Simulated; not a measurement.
**CaCl (charge -1): active-space calculation**

Aim: an active-space calculation, for CaCl (charge -1), run from a script.

All numbers are computed with an electronic-structure code, driven from Python. The levels of theory stand in the script.

### Step 1. The structure

Bond lengths: Ca1–Cl2 2.660 Å.

The script holds or builds the structure itself.

### Step 2. Script

The input, cas_cacl.py:

```python
# -*- coding: utf-8 -*-
"""Static correlation in CaCl(-): natural occupations of an active space."""

import dft


def main():
    geometry_ang = [
        ("Ca", (0.0, 0.0, 0.0)),
        ("Cl", (0.0, 0.0, 2.66)),
    ]
    geometry = dft.Crystal.molecule()
    for symbol, xyz in geometry_ang:
        geometry = geometry.atom(symbol, xyz)

    job = (
        geometry.calculation()
        .basis(gaussian="def2-SVP")
        .charge(-1)
        .correlation(active_electrons=4, active_orbitals=4)
    )
    for method in [None, "sc_nevpt2", "fic_mrcisd_q"]:
        r = (job if method is None else job.correlation(method)).run(threads=1, backend="cpu").report
        space = r["configurations"]
        state = space["states"][0]
        print(method or "casscf", f"total {r['free_energy_ev'] / 27.211386246:.6f} Ha, active-space state {state['energy']['hartree']:.6f} Ha, mean field {r['reference_energy_ev'] / 27.211386246:.6f} Ha")
        print("  determinants", state["n_determinants"], " natural occupations", [round(n, 3) for n in space["natural_occupations"]])


if __name__ == "__main__":
    main()
```

### Step 3. Running it

The run is started by

```sh
$ python cas_cacl.py
```

Standard output:

```text
casscf total -1136.141369 Ha, active-space state -1136.141369 Ha, mean field -1136.121760 Ha
  determinants 36  natural occupations [2.0, 1.857, 0.072, 0.072]
RunWarning: 1 active orbitals are nearly empty or full. The corrections depend on them more than the energy does, and are more stable in an active space without them
sc_nevpt2 total -1136.380107 Ha, active-space state -1136.141236 Ha, mean field -1136.121760 Ha
  determinants 10  natural occupations [2.0, 1.857, 0.072, 0.072]
fic_mrcisd_q total -1136.407263 Ha, active-space state -1136.141236 Ha, mean field -1136.121760 Ha
  determinants 10  natural occupations [2.0, 1.857, 0.072, 0.072]
```

(Warnings from the package without file and line.)

It took 4.6 s on 1 thread of Arm Neoverse V1, shared host; peak memory 0.17 GiB.

Lines on the test bed's own set-up are left out of the output.

A comment line of the script is reworded here; the code is as run.

### Step 4. The engine's runs

The 3 runs, in the order started:

| run | method | energy (eV) | SCF cycles | CPU time (s) |
| --- | --- | --- | --- | --- |
| 1 | not set | -30915.9816 | 12 | 1.3 |
| 2 | sc_nevpt2 | -30922.4780 | 13 | 1.2 |
| 3 | fic_mrcisd_q | -30923.2170 | 13 | 1.6 |

### Step 5. Outcome

```
           quantity                   value
natural occupations  2, 1.857, 0.072, 0.072
      runs compared                       3
```

In words: 1 natural occupation lies well away from 0, 1 and 2, a sign of static correlation. All 3 runs converged, in 12 to 13 cycles. The geometry is a force-field or estimated start, not a minimum of this method, and the basis set is short of its limit. The active space starts as a window about the frontier orbitals and is then optimised, not chosen by chemistry. The spin state was assumed, and another may lie lower. Anions want diffuse functions, which this basis lacks.
